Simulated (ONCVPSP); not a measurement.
# Lanthanum: generating and testing an ONCV potential

Task: generate the file, and judge it by its errors in other configurations, its logarithmic derivatives, its ghosts and its cutoff.

Program: ONCVPSP 4.0.1.1 (patched build). Reference atom: PBE, scalar-relativistic, spherical and spin-unpolarised. All values are calculated.

## Step 1: Starting point

The settings as typed:

| Item | Value |
| --- | --- |
| element | lanthanum (La, Z = 57) |
| type | optimised norm-conserving Vanderbilt (ONCV) |
| frozen core | [Kr] 4d10 |
| valence charge | 11 |
| reference configuration | 5s2 5p6 5d1 6s2 |
| partial waves | 5s+6s: rc 2.15 bohr, ncon 5, nbas 8, qcut 4.4 1/bohr, 2 projectors; 5p: rc 1.95 bohr, ncon 4, nbas 8, qcut 3.4 1/bohr, 2 projectors, debl 3 Ha; 5d: rc 3.50 bohr, ncon 3, nbas 7, qcut 4.2 1/bohr, 3 projectors, debl 1.4 Ha; f scattering state at 0.32 Ha: rc 3.25 bohr, ncon 3, nbas 8, qcut 3.6 1/bohr, 3 projectors, debl 4 Ha |
| local potential | polynomial inside 1.25 bohr (lpopt 5, dvloc0 0 Ha) |
| core correction | Teter function, fcfact 3.5, rcfact 1.15 |

The outer shells as boxes (Hund's rule for the drawing; the calculation is spin-unpolarised):

```
[Kr] core
4d [↑↓][↑↓][↑↓][↑↓][↑↓]
5s [↑↓]
5p [↑↓][↑↓][↑↓]
5d [↑ ][  ][  ][  ][  ]
6s [↑↓]
```

## Step 2: The generation run

Contents of La.dat:

```
# ATOM AND REFERENCE CONFIGURATION
# atsym  z   nc   nv     iexc    psfile
  La 57.00    9    4        4      upf
#
#   n    l    f
    1    0    2.00
    2    0    2.00
    2    1    6.00
    3    0    2.00
    3    1    6.00
    3    2   10.00
    4    0    2.00
    4    1    6.00
    4    2   10.00
    5    0    2.00
    5    1    6.00
    5    2    1.00
    6    0    2.00
#
# PSEUDOPOTENTIAL AND OPTIMIZATION
# lmax
    3
#
#   l,   rc,      ep,       ncon, nbas, qcut
    0    2.15    0.00    5    8    4.40
    1    1.95    0.00    4    8    3.40
    2    3.50    0.00    3    7    4.20
    3    3.25    0.32    3    8    3.60
#
# LOCAL POTENTIAL
# lloc, lpopt,  rc(5),   dvloc0
    4    5    1.25    0.00
#
# VANDERBILT-KLEINMAN-BYLANDER PROJECTORs
# l, nproj, debl
    0    2    3.60
    1    2    3.00
    2    3    1.40
    3    3    4.00
#
# MODEL CORE CHARGE
# icmod, fcfact, rcfact
    3    3.50    1.15
#
# LOG DERIVATIVE ANALYSIS
# epsh1, epsh2, depsh
   -3.00    5.00    0.02
#
# OUTPUT GRID
# rlmax, drl
    6.00    0.01
#
# TEST CONFIGURATIONS
# ncnf
    4
# nvcnf
#   n    l    f
    4
    5    0    2.00
    5    1    6.00
    5    2    1.00
    6    0    1.00
#
    4
    5    0    2.00
    5    1    6.00
    5    2    1.00
    6    0    0.00
#
    4
    5    0    2.00
    5    1    6.00
    5    2    0.00
    6    0    0.00
#
    4
    5    0    1.00
    5    1    6.00
    5    2    1.00
    6    0    2.00
#
```

Run with:

```console
$ oncvpsp.x < La.dat > La.out
```

The output, La.out (without the consistency checks and plot data):

```text
ONCVPSP  (Optimized Norm-Conservinng Vanderbilt PSeudopotential)
scalar-relativistic version 4.0.1.1, modified

#   n    l    f        energy (Ha)
    1    0    2.00    -1.4241312E+03
    2    0    2.00    -2.2670674E+02
    2    1    6.00    -2.0317999E+02
    3    0    2.00    -4.8489974E+01
    3    1    6.00    -4.0978394E+01
    3    2   10.00    -3.0189826E+01
    4    0    2.00    -9.7921650E+00
    4    1    6.00    -7.3497849E+00
    4    2   10.00    -3.8163526E+00
    5    0    2.00    -1.4304383E+00
    5    1    6.00    -8.2320022E-01
    5    2    1.00    -1.1356961E-01
    6    0    2.00    -1.3522399E-01

Reference configufation results
  iterations    25
  all-electron total energy (Ha)   -8.49328529D+03

Begin loop to  construct optimized pseudo wave functions
and semi-local pseudopoentials for all angular momenta

Calculating optimized projector #   1

 for l=   0

    Fraction of norm inside rc  0.877957
    Optimizing pswf for qcut=   4.41 a_B^-1,  ecut=   9.71 Ha
    Residual kinetic energy error=  2.37D-03 Ha

    Energy error per electron        Cutoff
         Ha          eV             Ha
         0.01000     0.27211        7.91
         0.00100     0.02721       16.29
         0.00010     0.00272       33.50
         0.00001     0.00027       38.72

Calculating optimized projector #   2

 for l=   0

    Fraction of norm inside rc  0.047383
    Optimizing pswf for qcut=   4.41 a_B^-1,  ecut=   9.71 Ha
    Residual kinetic energy error=  6.18D-04 Ha

    Energy error per electron        Cutoff
         Ha          eV             Ha
         0.01000     0.27211        6.13
         0.00100     0.02721        9.14
         0.00010     0.00272       17.80
         0.00001     0.00027       34.38

   Wellstate for l =  1  n =  7
     eigenvalue =   2.1768
     asymptotic potential =   2.6768
     half-point radius =  3.5883

Calculating optimized projector #   1

 for l=   1

    Fraction of norm inside rc  0.643370
    Optimizing pswf for qcut=   3.40 a_B^-1,  ecut=   5.77 Ha
    Residual kinetic energy error=  6.67D-03 Ha

    Energy error per electron        Cutoff
         Ha          eV             Ha
         0.01000     0.27211        4.07
         0.00100     0.02721       40.60
         0.00010     0.00272       53.06
         0.00001     0.00027       69.14

Calculating optimized projector #   2

 for l=   1

    Fraction of norm inside rc  0.105649
    Optimizing pswf for qcut=   3.40 a_B^-1,  ecut=   5.77 Ha
    Residual kinetic energy error=  1.90D-02 Ha

    Energy error per electron        Cutoff
         Ha          eV             Ha
         0.01000     0.27211        8.45
         0.00100     0.02721       21.48
         0.00010     0.00272       56.90
         0.00001     0.00027       67.16

   Wellstate for l =  2  n =  8
     eigenvalue =   1.2864
     asymptotic potential =   1.7864
     half-point radius =  7.3607

   Wellstate for l =  2  n =  9
     eigenvalue =   2.6864
     asymptotic potential =   3.1864
     half-point radius =  6.2621

Calculating optimized projector #   1

 for l=   2

    Fraction of norm inside rc  0.711767
    Optimizing pswf for qcut=   4.20 a_B^-1,  ecut=   8.81 Ha
    Residual kinetic energy error=  1.19D-07 Ha

    Energy error per electron        Cutoff
         Ha          eV             Ha
         0.01000     0.27211        3.90
         0.00100     0.02721        5.29
         0.00010     0.00272        6.41
         0.00001     0.00027        7.30

Calculating optimized projector #   2

 for l=   2

    Fraction of norm inside rc  0.207768
    Optimizing pswf for qcut=   4.20 a_B^-1,  ecut=   8.81 Ha
    Residual kinetic energy error=  3.16D-06 Ha

    Energy error per electron        Cutoff
         Ha          eV             Ha
         0.01000     0.27211        4.88
         0.00100     0.02721        6.31
         0.00010     0.00272        7.37
         0.00001     0.00027        8.77

Calculating optimized projector #   3

 for l=   2

    Fraction of norm inside rc  0.171625
    Optimizing pswf for qcut=   4.20 a_B^-1,  ecut=   8.81 Ha
    Residual kinetic energy error=  1.87D-04 Ha

    Energy error per electron        Cutoff
         Ha          eV             Ha
         0.01000     0.27211        6.07
         0.00100     0.02721        7.93
         0.00010     0.00272        9.68
         0.00001     0.00027       15.49

WARNING wellstate: localized bound state found for n= 4 l= 3
WARNING this state with energy -0.15967358
WARNING will be used for the first projector

   Wellstate for l =  3  n =  9
     eigenvalue =   3.8403
     asymptotic potential =   4.3403
     half-point radius =  5.7125

   Wellstate for l =  3  n = 11
     eigenvalue =   7.8403
     asymptotic potential =   8.3403
     half-point radius =  5.2535

Calculating optimized projector #   1

 for l=   3

    Fraction of norm inside rc  0.983356
    Optimizing pswf for qcut=   3.60 a_B^-1,  ecut=   6.47 Ha
    Residual kinetic energy error=  1.49D-02 Ha

    Energy error per electron        Cutoff
         Ha          eV             Ha
         0.01000     0.27211        7.83
         0.00100     0.02721       28.83
         0.00010     0.00272       61.43

Calculating optimized projector #   2

 for l=   3

    Fraction of norm inside rc  0.188659
    Optimizing pswf for qcut=   3.60 a_B^-1,  ecut=   6.47 Ha
    Residual kinetic energy error=  4.57D-02 Ha

    Energy error per electron        Cutoff
         Ha          eV             Ha
         0.01000     0.27211        7.94
         0.00100     0.02721       34.14
         0.00010     0.00272       61.58

Calculating optimized projector #   3

 for l=   3

    Fraction of norm inside rc  0.149034
    Optimizing pswf for qcut=   3.60 a_B^-1,  ecut=   6.47 Ha
    Residual kinetic energy error=  1.57D+00 Ha

    Energy error per electron        Cutoff
         Ha          eV             Ha
         0.01000     0.27211       63.51

Construct Vanderbilt / Kleinmman-Bylander projectors

B matrix Hermiticity error, ll=   0
   1   2    8.7126E-05

  Orthonormal projector coefficients  1.1810E+01  1.4874E+00

B matrix Hermiticity error, ll=   1
   1   2   -3.0333E-04

  Orthonormal projector coefficients  9.4378E+00  1.8848E+00

B matrix Hermiticity error, ll=   2
   1   2    4.8045E-05
   1   3   -8.4173E-05
   2   3    6.2967E-05

  Orthonormal projector coefficients  6.6971E+00  9.2820E-01 -1.0210E-01

B matrix Hermiticity error, ll=   3
   1   2    3.0695E-04
   1   3    4.5232E-04
   2   3   -9.8250E-05

  Orthonormal projector coefficients -2.0268E+02  3.7038E+00 -1.5578E+00

Model core correction analysis
  based on d2Exc/dn_idn_j

d2excae - all-electron derivatives

   -2.647399D-02   -2.303823D-02   -9.196295D-03   -1.703597D-03
   -2.303823D-02   -2.298173D-02   -1.276485D-02   -2.609921D-03
   -9.196074D-03   -1.276472D-02   -1.752395D-02   -1.326966D-02
   -1.703222D-03   -2.609119D-03   -1.326585D-02   -2.348697D-02

d2excps - pseudofunction derivatives with no core correction

   -3.305504D-02   -2.691838D-02   -1.009422D-02   -2.410598D-03
   -2.691923D-02   -2.481876D-02   -1.309765D-02   -3.106559D-03
   -1.009420D-02   -1.309746D-02   -1.775796D-02   -1.342197D-02
   -2.410389D-03   -3.105796D-03   -1.341818D-02   -2.355633D-02

rms 2nd derivative error    2.239368E-03

rmatch, rhocmatch    1.2221    3.0809

Teter function model core charge with specified parameters

d2excps - pseudofunction derivatives with core correction

   -2.906466D-02   -2.434547D-02   -9.761586D-03   -1.993761D-03
   -2.434596D-02   -2.325128D-02   -1.294856D-02   -2.819306D-03
   -9.761489D-03   -1.294841D-02   -1.777462D-02   -1.337438D-02
   -1.993475D-03   -2.818512D-03   -1.337058D-02   -2.351598D-02

rms 2nd derivative error    8.385900E-04

Pseudoatom total energy  -31.672651

Diagnostic tests using Vanderbilt-Kleinman-Bylander pseudopotentials
  1 or more projectors used as specified by nproj input data

   l    rcore       rmatch      e in        delta e   norm test  slope test

   0   2.1572732   2.2227727  -1.4304383  -0.0000001   1.0001101   1.0001127
   0   2.1572732   2.2227727  -0.1352240   0.0000018   1.0000328   1.0000277

   1   1.9603673   2.0198883  -0.8232002  -0.0000050   1.0000594   1.0000735
   1   1.9603673   2.0198883   2.1767998   0.0000406   1.0004266   1.0004266

   2   3.5022051   3.6085397  -0.1135696  -0.0000025   1.0000207   1.0000038
   2   3.5022051   3.6085397   1.2864304  -0.0000013   1.0000752   1.0000752
   2   3.5022051   3.6085397   2.6864304   0.0000112   1.0001903   1.0001903

   3   3.2596113   3.3585801  -0.1596736  -0.0001444   0.9937979   0.9935201
run_diag: lschvkbbe ERROR   2   7   3  60  3.84032642E+00  4.05794872E+00
   3   3.2596113   3.3585801   3.8403264   0.2176223   0.4134667   0.5835280
run_diag: lschvkbbe ERROR   3   8   3  60  7.84032642E+00  8.67435906E+00
   3   3.2596113   3.3585801   7.8403264   0.8340326   0.7288280   1.8335397

 Testing for bound ghosts
   n   l    E NL Schr. Eq   E Basis Diag.   E Cutoff

       0                       -3.199309     56.65  WARNING - GHOST(-)
   1   0       -1.430438       -1.430437     56.65
   2   0       -0.135222       -0.088961     56.65

   2   1       -0.823205       -0.823037     78.68

   3   2       -0.113572       -0.113334     28.10

       3                     -148.926571     46.60  WARNING - GHOST(-)
   4   3       -0.159818       -0.159452     46.60

 Testing for highly-localized positive-energy ghosts
       l    <radius>/rc     E Basis Diag.   E Cutoff

       1        0.623729        3.564939     78.68  WARNING - GHOST(+)

       2        0.587087        7.835314     28.10  WARNING - GHOST(+)

       3        0.813647        3.613379     46.60  WARNING - GHOST(+)

       3        0.643330        7.706984     46.60  WARNING - GHOST(+)

       3        0.478346       16.025994     46.60  WARNING - GHOST(+)

       3        0.523983       23.154805     46.60  WARNING - GHOST(+)

       3        0.454186       31.370754     46.60  WARNING - GHOST(+)

Test configuration 0

   n   l     f        eae           eps        diff
   1   0  2.0000-1424.13117956
   2   0  2.0000 -226.70673945
   2   1  6.0000 -203.17998646
   3   0  2.0000  -48.48997445
   3   1  6.0000  -40.97839441
   3   2 10.0000  -30.18982646
   4   0  2.0000   -9.79216496
   4   1  6.0000   -7.34978495
   4   2 10.0000   -3.81635258
   5   0  2.0000   -1.43043826   -1.43043839   -1.22D-07
   5   1  6.0000   -0.82320022   -0.82320527   -5.04D-06
   5   2  1.0000   -0.11356961   -0.11357214   -2.53D-06
   6   0  2.0000   -0.13522399   -0.13522220    1.79D-06

    Total energies and differences
      AE_ref= -8.49328529D+03  AE_tst= -8.49328529D+03  dif=  0.00D+00
      PS_ref= -3.16726508D+01  PS_tst= -3.16726508D+01  dif= -4.26D-14
      PSP excitation error=  4.26D-14

Test configuration 1

   n   l     f        eae           eps        diff
   1   0  2.0000-1424.34753378
   2   0  2.0000 -226.92230502
   2   1  6.0000 -203.39558312
   3   0  2.0000  -48.70554481
   3   1  6.0000  -41.19396476
   3   2 10.0000  -30.40536611
   4   0  2.0000  -10.00745267
   4   1  6.0000   -7.56500342
   4   2 10.0000   -4.03138876
   5   0  2.0000   -1.64426872   -1.64448363   -2.15D-04
   5   1  6.0000   -1.03637706   -1.03649562   -1.19D-04
   5   2  1.0000   -0.31269927   -0.31264790    5.14D-05
   6   0  1.0000   -0.30662357   -0.30665269   -2.91D-05

    Total energies and differences
      AE_ref= -8.49328529D+03  AE_tst= -8.49306604D+03  dif=  2.19D-01
      PS_ref= -3.16726508D+01  PS_tst= -3.14533553D+01  dif=  2.19D-01
      PSP excitation error= -4.66D-05

Test configuration 2

   n   l     f        eae           eps        diff
   1   0  2.0000-1424.60227329
   2   0  2.0000 -227.17598930
   2   1  6.0000 -203.64930187
   3   0  2.0000  -48.95911438
   3   1  6.0000  -41.44753351
   3   2 10.0000  -30.65891751
   4   0  2.0000  -10.26030449
   4   1  6.0000   -7.81771601
   4   2 10.0000   -4.28376684
   5   0  2.0000   -1.89340706   -1.89390308   -4.96D-04
   5   1  6.0000   -1.28320432   -1.28347670   -2.72D-04
   5   2  1.0000   -0.54013122   -0.53993396    1.97D-04

    Total energies and differences
      AE_ref= -8.49328529D+03  AE_tst= -8.49266590D+03  dif=  6.19D-01
      PS_ref= -3.16726508D+01  PS_tst= -3.10530866D+01  dif=  6.20D-01
      PSP excitation error= -1.75D-04

Test configuration 3

   n   l     f        eae           eps        diff
   1   0  2.0000-1424.99408185
   2   0  2.0000 -227.57172634
   2   1  6.0000 -204.04483573
   3   0  2.0000  -49.35267904
   3   1  6.0000  -41.84109470
   3   2 10.0000  -31.05301443
   4   0  2.0000  -10.64986060
   4   1  6.0000   -8.20691037
   4   2 10.0000   -4.67240672
   5   0  2.0000   -2.26616219   -2.26447996    1.68D-03
   5   1  6.0000   -1.64429282   -1.64314195    1.15D-03

    Total energies and differences
      AE_ref= -8.49328529D+03  AE_tst= -8.49196951D+03  dif=  1.32D+00
      PS_ref= -3.16726508D+01  PS_tst= -3.03573695D+01  dif=  1.32D+00
      PSP excitation error=  4.94D-04

Test configuration 4

   n   l     f        eae           eps        diff
   1   0  2.0000-1424.59752767
   2   0  2.0000 -227.16681804
   2   1  6.0000 -203.64027977
   3   0  2.0000  -48.94811487
   3   1  6.0000  -41.43653251
   3   2 10.0000  -30.64806786
   4   0  2.0000  -10.24259913
   4   1  6.0000   -7.79894785
   4   2 10.0000   -4.26197810
   5   0  1.0000   -1.81574897   -1.81720084   -1.45D-03
   5   1  6.0000   -1.18732259   -1.18875763   -1.44D-03
   5   2  1.0000   -0.40953627   -0.40798980    1.55D-03
   6   0  2.0000   -0.35626481   -0.35644719   -1.82D-04

    Total energies and differences
      AE_ref= -8.49328529D+03  AE_tst= -8.49166770D+03  dif=  1.62D+00
      PS_ref= -3.16726508D+01  PS_tst= -3.00538333D+01  dif=  1.62D+00
      PSP excitation error= -1.23D-03
```

Run time: 7.6 s. Hardware: 1 thread of Neoverse-V1, shared host.

The projector energies used in the f channel were -0.160, 3.840, 7.840 Ha; the program set a typed value aside.

Partial waves on a coarse radial grid (AE all-electron, PS pseudo):

| r (bohr) | 5p AE | 5p PS |
| --- | --- | --- |
| 0.175 | 0.2684 | 0.0258 |
| 0.350 | -0.0893 | 0.0933 |
| 0.525 | -0.4485 | 0.1913 |
| 0.700 | -0.2766 | 0.3189 |
| 0.875 | 0.1058 | 0.4603 |
| 1.050 | 0.4585 | 0.5870 |
| 1.225 | 0.7006 | 0.6936 |
| 1.400 | 0.8297 | 0.7873 |
| 1.575 | 0.8692 | 0.8473 |
| 1.750 | 0.8468 | 0.8437 |
| 1.925 | 0.7867 | 0.7866 |
| 2.100 | 0.7072 | 0.7072 |
| 2.275 | 0.6211 | 0.6210 |
| 2.450 | 0.5361 | 0.5361 |
| 2.625 | 0.4568 | 0.4568 |
| 2.800 | 0.3855 | 0.3855 |
| 2.975 | 0.3229 | 0.3229 |
| 3.150 | 0.2689 | 0.2689 |
| 3.325 | 0.2230 | 0.2230 |
| 3.500 | 0.1843 | 0.1843 |
| 3.675 | 0.1518 | 0.1518 |
| 3.850 | 0.1247 | 0.1247 |
| 4.025 | 0.1023 | 0.1023 |
| 4.200 | 0.0837 | 0.0837 |
| 4.375 | 0.0683 | 0.0683 |
| 4.550 | 0.0557 | 0.0557 |

Densities times 4π (e/bohr³); a dash where the program caps the true core:

| r (bohr) | pseudo valence | true core | model core |
| --- | --- | --- | --- |
| 0.175 | 0.2627 | – | 10.27 |
| 0.525 | 1.269 | – | 6.894 |
| 0.875 | 2.627 | – | 3.007 |
| 1.225 | 3.077 | 3.026 | 0.7809 |
| 1.575 | 2.52 | 0.3181 | 0.0971 |
| 1.925 | 1.374 | 0.03405 | 0.002391 |
| 2.275 | 0.634 | 0.00376 | 0.0002034 |
| 2.625 | 0.3015 | 0.0004268 | 4.115e-05 |
| 2.975 | 0.1621 | 4.96e-05 | 7.854e-06 |
| 3.325 | 0.1007 | 5.876e-06 | 2.808e-06 |
| 3.675 | 0.06928 | 6.949e-07 | 7.051e-07 |
| 4.025 | 0.04992 | 1e-07 | 3.742e-07 |
| 4.375 | 0.03637 | 0 | 0 |

## Step 3: The configuration tests of the same run

Excitation and ionisation energies from 5s2 5p6 5d1 6s2, with the error of the potential.

```tsv
valence configuration	charge	ΔE all-electron (eV)	error AE − PS (meV)
5s2 5p6 5d1 6s1	+1	5.966	-1.3
5s2 5p6 5d1 6s0	+2	16.854	-4.8
5s2 5p6 5d0 6s0	+3	35.804	+13
5s1 5p6 5d1 6s2	+1	44.017	-33
```

## Step 4: Scattering by logarithmic derivatives

Taken from the files of the generation run. The phase is arctan(r·R′/R) of the radial function R, unwrapped, with energies in Ha. A pole is an energy at which the radial function vanishes at the test radius. The pseudo phase is shifted by a multiple of π to meet the all-electron one at the reference energy. Levels narrower than the energy grid can be missing from the poles. The last column is the largest difference on the grid between −0.5 and +0.5 Ha.

| channel | radius (bohr) | reference (Ha) | poles AE | poles PS | window around the reference with phases within 0.05 rad (Ha) | largest difference near zero (rad) |
| --- | --- | --- | --- | --- | --- | --- |
| s | 2.18 | -0.14 | -0.92 | -0.92, 4.92 | the whole range | 0.000 |
| p | 1.98 | -0.82 | 0.52 | 0.51, 3.64 | below 3.1 | 0.000 |
| d | 3.54 | -0.11 | 0.10, 1.97, 4.91 | 0.10, 1.97, 4.98 | the whole range | 0.000 |
| f | 3.30 | -0.16 | -0.14, 1.32, 3.67 | -0.08, 3.74 | -0.2 to -0.2 | 1.088 |

Phases (rad) along the scan:

```csv
E (Ha),f AE,f PS,p AE,p PS
-2.98,1.434,1.522,1.181,1.179
-2.54,1.422,1.521,1.080,1.078
-2.10,1.407,1.520,0.879,0.877
-1.66,1.385,1.518,0.365,0.362
-1.22,1.352,1.516,-0.622,-0.623
-0.78,1.295,1.512,-1.170,-1.170
-0.34,1.124,1.491,-1.386,-1.387
0.10,-2.122,-1.606,-1.499,-1.500
0.54,-3.858,-1.617,-1.575,-1.575
0.98,-4.564,-1.621,-1.635,-1.636
1.42,-4.747,-1.624,-1.694,-1.694
1.86,-4.952,-1.626,-1.761,-1.761
2.30,-6.751,-1.629,-1.855,-1.855
2.74,-7.658,-1.634,-2.018,-2.023
3.18,-7.784,-1.648,-2.396,-2.495
3.62,-7.848,-4.597,-3.328,-4.614
4.06,-7.904,-4.749,-4.066,-6.759
4.50,-7.989,-4.759,-4.340,-7.356
4.94,-8.325,-4.764,-4.465,-7.545
```

## Step 5: Plane-wave cutoff and ghosts

From the same output: the cutoffs (Ha) at which the residual kinetic energy of the hardest occupied pseudo-wave falls to 1 and 0.1 mHa per electron are 41 Ha and 53 Ha.

The program's own ghost test: GHOST(-) flagged for s at -87.1 eV, f at -4052.5 eV; GHOST(+) flagged for p at 97.0 eV, d at 213.2 eV, f at 98.3 eV, f at 209.7 eV, f at 436.1 eV.

Cutoff (Ha) at which the first wave of each channel reaches a given error (Ha per electron):

```
  error     s     p    d     f
1.0e-02   7.9   4.1  3.9   7.8
3.2e-03   9.4  13.8  4.7  20.3
1.0e-03  16.3  40.6  5.3  28.8
3.2e-04  29.4  48.8  6.0  41.6
1.0e-04  33.5  53.1  6.4  61.4
3.2e-05  36.6  57.6  6.8  89.1
```

## Step 6: What came out

```
                                                quantity                                                        value
  cutoffs for 1 and 0.1 mHa per electron, occupied waves                                              41 Ha and 53 Ha
                                            bound ghosts                             s at -87.06 eV, f at -4052.50 eV
                                          GHOST(+) flags  p at 97 eV, d at 213 eV, f at 98 eV, f at 210 eV and 3 more
                            largest test error (AE − PS)                                 -33 meV, for 5s1 5p6 5d1 6s2
largest phase difference near zero energy, channels read                                                    1.088 rad
 rms error of d²Exc/dn², without and with the model core                                            2.24 and 0.84 mHa
                 projector energies reset by the program                                   f: -0.160, 3.840, 7.840 Ha
```

In words: A bound ghost (s, f) makes it unfit for use: electrons can fall into a state that the atom doesn't have. By total energies transferability is fair: the largest error is 33 meV on 44.0 eV, for 5s1 5p6 5d1 6s2. By its cutoff, 41 Ha for the looser tolerance, it is hard. At the looser tolerance the 5p wave is the slowest; 5s needs 16 Ha. Of the channels read, f scatters worst near zero energy, by up to 1.09 rad (at the energies tabulated). The program also flags highly localised states, GHOST(+) (p, d, f). All of this concerns the isolated atom, not yet a solid.
